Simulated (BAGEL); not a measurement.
# B3LYP/def2-SVPD (density fitting with qzvpp-jkfit) run of AlBNH4F (SMILES [NH2][AlH][BH]F)

Aim: the energy change on altering one bond length of AlBNH4F at B3LYP/def2-SVPD (density fitting with qzvpp-jkfit), from 2 runs. 

The calculation is run with BAGEL 1.2.2.

4 further runs of the same task are left out: 4 set aside as unsound or not needed. Runs told in other sessions of the task aren't counted.

## (1) The system as given

AlBNH4F has 8 atoms, charge 0, and is taken as a singlet. SMILES: `[NH2][AlH][BH]F`. The shape is that of a PBE0-D4/def2-TZVP optimisation. This is one conformer, not always the lowest.

Bond lengths: N1–Al2 1.770 Å, Al2–B3 2.169 Å, B3–F4 1.330 Å, N1–H5 1.008 Å, N1–H6 1.008 Å, Al2–H7 1.590 Å, B3–H8 1.208 Å. Angles: N1–Al2–B3 116.8°, Al2–B3–F4 118.5°, N1–Al2–H7 116.9°, B3–Al2–H7 126.3°, Al2–N1–H5 125.6°, Al2–N1–H6 124.3°, Al2–B3–H8 127.4°, F4–B3–H8 114.1°, H5–N1–H6 110.2°.

## (2) The energy at B3LYP/def2-SVPD (density fitting with qzvpp-jkfit)

Contents of input.json:

```json
{ "bagel": [

{
  "title": "molecule",
  "basis": "def2-svpd.json",
  "df_basis": "qzvpp-jkfit",
  "angstrom": "true",
  "geometry": [
    { "atom": "N", "xyz": [   -1.034900,    1.238000,    0.178100 ] },
    { "atom": "Al", "xyz": [    0.358400,    0.247200,    0.637000 ] },
    { "atom": "B", "xyz": [    0.824000,   -1.438600,   -0.645900 ] },
    { "atom": "F", "xyz": [    0.022100,   -1.693000,   -1.675500 ] },
    { "atom": "H", "xyz": [   -1.365500,    2.050100,    0.674400 ] },
    { "atom": "H", "xyz": [   -1.614500,    1.063500,   -0.627700 ] },
    { "atom": "H", "xyz": [    1.149400,    0.679500,    1.946200 ] },
    { "atom": "H", "xyz": [    1.753200,   -2.203800,   -0.542400 ] }
  ]
},
{ "title": "ks", "xc_func": "b3lyp" },
{ "title": "print", "file": "orbitals.molden", "orbitals": "true" }

]}
```

The basis set def2-SVPD is read from a file made from the Basis Set Exchange's data (not shown).

The run is started by

```bash
$ BAGEL_NUM_THREADS=1 BAGEL input.json > input.out
```

Standard output:

```text
* using 1 threads per process

  ===============================================================
  ===============================================================

  *** Geometry ***

  { "atom" : "N", "xyz" : [     -1.955678,      2.339481,      0.336560 ] },
  { "atom" : "Al", "xyz" : [      0.677278,      0.467140,      1.203756 ] },
  { "atom" : "B", "xyz" : [      1.557134,     -2.718560,     -1.220574 ] },
  { "atom" : "F", "xyz" : [      0.041763,     -3.199306,     -3.166236 ] },
  { "atom" : "H", "xyz" : [     -2.580421,      3.874128,      1.274431 ] },
  { "atom" : "H", "xyz" : [     -3.050963,      2.009724,     -1.186181 ] },
  { "atom" : "H", "xyz" : [      2.172051,      1.284069,      3.677785 ] },
  { "atom" : "H", "xyz" : [      3.313068,     -4.164578,     -1.024987 ] },

  Number of auxiliary basis functions:      429

  Since a DF basis is specified, we compute 2- and 3-index integrals:
    o Being stored without compression. Storage requirement is 0.049 GB

  Number of basis functions:      119
  Number of electrons      :       38

    * METHOD: MOLECULE                             0.17

  *** Kohn-Sham DFT ***

    * Removing 13260 points whose weight is below 1.00e-10
    * Grid points: 105988

  === Nuclear Repulsion ===
   128.7017804164

       - DIIS with orbital gradients will be used.

  === KS iteration (b3lyp / def2-svpd.json) ===
      0       -400.96873269          0.08805776           0.36
      1       -376.96030835          0.14139613           0.37
      2       -400.08911203          0.10923634           0.37
      3       -410.32802201          0.10801474           0.37
      4       -418.81739777          0.07459781           0.37
      5       -424.05622326          0.01206822           0.37
      6       -424.11602928          0.00889390           0.37
      7       -424.15747422          0.00292846           0.37
      8       -424.16236177          0.00043281           0.36
      9       -424.16245961          0.00007491           0.37
     10       -424.16246105          0.00006019           0.37
     11       -424.16246300          0.00000710           0.37
     12       -424.16246302          0.00000198           0.37
     13       -424.16246302          0.00000049           0.37
     14       -424.16246302          0.00000014           0.38
     15       -424.16246302          0.00000003           0.38
     16       -424.16246302          0.00000002           0.37
     17       -424.16246302          0.00000001           0.37
    * SCF iteration converged.

    * Permanent dipole moment:
           (    0.195998,    -0.268645,    -0.053311) a.u.

    * METHOD: KS                                   7.05

    * METHOD: PRINT                                0.02

  ===============================================================
```

Wall time 7.5 s (1 thread of Arm Neoverse V2, shared host); peak memory 0.56 GiB.

## (3) The distorted shape, same level

Contents of calc.json:

```json
{ "bagel" : [

{
  "title" : "molecule",
  "basis" : "def2-svpd.json",
  "df_basis" : "qzvpp-jkfit",
  "angstrom" : "true",
  "geometry" : [
    { "atom" : "N", "xyz" : [   -1.778266,    1.850165,    0.095299 ] },
    { "atom" : "Al", "xyz" : [   -0.384966,    0.859365,    0.554199 ] },
    { "atom" : "B", "xyz" : [    0.080634,   -0.826435,   -0.728701 ] },
    { "atom" : "F", "xyz" : [   -0.721266,   -1.080835,   -1.758301 ] },
    { "atom" : "H", "xyz" : [   -2.108866,    2.662265,    0.591599 ] },
    { "atom" : "H", "xyz" : [   -2.357866,    1.675665,   -0.710501 ] },
    { "atom" : "H", "xyz" : [    0.406034,    1.291665,    1.863399 ] },
    { "atom" : "H", "xyz" : [    1.753200,   -2.203800,   -0.542400 ] }
  ]
},
{
  "title" : "ks",
  "xc_func" : "b3lyp"
},
{
  "title" : "print",
  "file" : "orbitals.molden",
  "orbitals" : "true"
}

]}
```

The basis set def2-SVPD is read from a file made from the Basis Set Exchange's data (not shown).

The run is started by

```bash
$ BAGEL_NUM_THREADS=1 BAGEL calc.json > calc.out
```

Standard output:

```text
* using 1 threads per process

  ===============================================================
  ===============================================================

  *** Geometry ***

  { "atom" : "N", "xyz" : [     -3.360436,      3.496305,      0.180089 ] },
  { "atom" : "Al", "xyz" : [     -0.727480,      1.623964,      1.047284 ] },
  { "atom" : "B", "xyz" : [      0.152376,     -1.561736,     -1.377045 ] },
  { "atom" : "F", "xyz" : [     -1.362995,     -2.042482,     -3.322707 ] },
  { "atom" : "H", "xyz" : [     -3.985179,      5.030952,      1.117960 ] },
  { "atom" : "H", "xyz" : [     -4.455721,      3.166548,     -1.342652 ] },
  { "atom" : "H", "xyz" : [      0.767293,      2.440893,      3.521314 ] },
  { "atom" : "H", "xyz" : [      3.313068,     -4.164578,     -1.024987 ] },

  Number of auxiliary basis functions:      429

  Since a DF basis is specified, we compute 2- and 3-index integrals:
    o Being stored without compression. Storage requirement is 0.049 GB

  Number of basis functions:      119
  Number of electrons      :       38

    * METHOD: MOLECULE                             0.17

  *** Kohn-Sham DFT ***

    * Removing 12516 points whose weight is below 1.00e-10
    * Grid points: 106732

  === Nuclear Repulsion ===
   126.4171400366

       - DIIS with orbital gradients will be used.

  === KS iteration (b3lyp / def2-svpd.json) ===
      0       -401.18585101          0.08714199           0.37
      1       -372.68800517          0.11588957           0.36
      2       -400.65473062          0.10755511           0.37
      3       -421.06309605          0.04789937           0.37
      4       -423.12415166          0.03342265           0.37
      5       -423.91911303          0.01336994           0.38
      6       -423.99234749          0.01050167           0.37
      7       -424.04683853          0.00421317           0.37
      8       -424.05766582          0.00172671           0.37
      9       -424.05901324          0.00086996           0.37
     10       -424.05983433          0.00011477           0.36
     11       -424.05984598          0.00002693           0.37
     12       -424.05984618          0.00002443           0.37
     13       -424.05984650          0.00000309           0.37
     14       -424.05984651          0.00000096           0.37
     15       -424.05984651          0.00000100           0.37
     16       -424.05984651          0.00000011           0.38
     17       -424.05984651          0.00000003           0.37
     18       -424.05984651          0.00000000           0.37
    * SCF iteration converged.

    * Permanent dipole moment:
           (    0.950292,    -1.000059,    -0.079788) a.u.

    * METHOD: KS                                   7.44

    * METHOD: PRINT                                0.02

  ===============================================================
```

Run time: 7.8 s. Hardware: 1 thread of Arm Neoverse V2, shared host; peak memory 0.57 GiB.

## (4) Summary of results

At B3LYP/def2-SVPD (density fitting with qzvpp-jkfit):

| quantity | value |
| --- | --- |
| first shape: total energy | -424.16246 Eh |
| first shape: dipole moment | 0.86 D |
| first shape: HOMO energy | -7.10 eV |
| first shape: LUMO energy | -2.35 eV |
| first shape: HOMO–LUMO gap | 4.75 eV |
| distorted shape: total energy | -424.05985 Eh |
| distorted shape: dipole moment | 3.51 D |
| distorted shape: HOMO energy | -6.48 eV |
| distorted shape: LUMO energy | -2.84 eV |
| distorted shape: HOMO–LUMO gap | 3.64 eV |
| energy change with the B3–H8 bond stretched from 1.208 to 2.175 Å | 2.792 eV |

**Reading.** With the B3–H8 bond stretched from 1.208 to 2.175 Å the energy rises by 2.79 eV (64 kcal/mol). The first shape isn't relaxed at this level, so the change isn't measured from a minimum. A restricted reference can't describe the breaking bond well at this length.
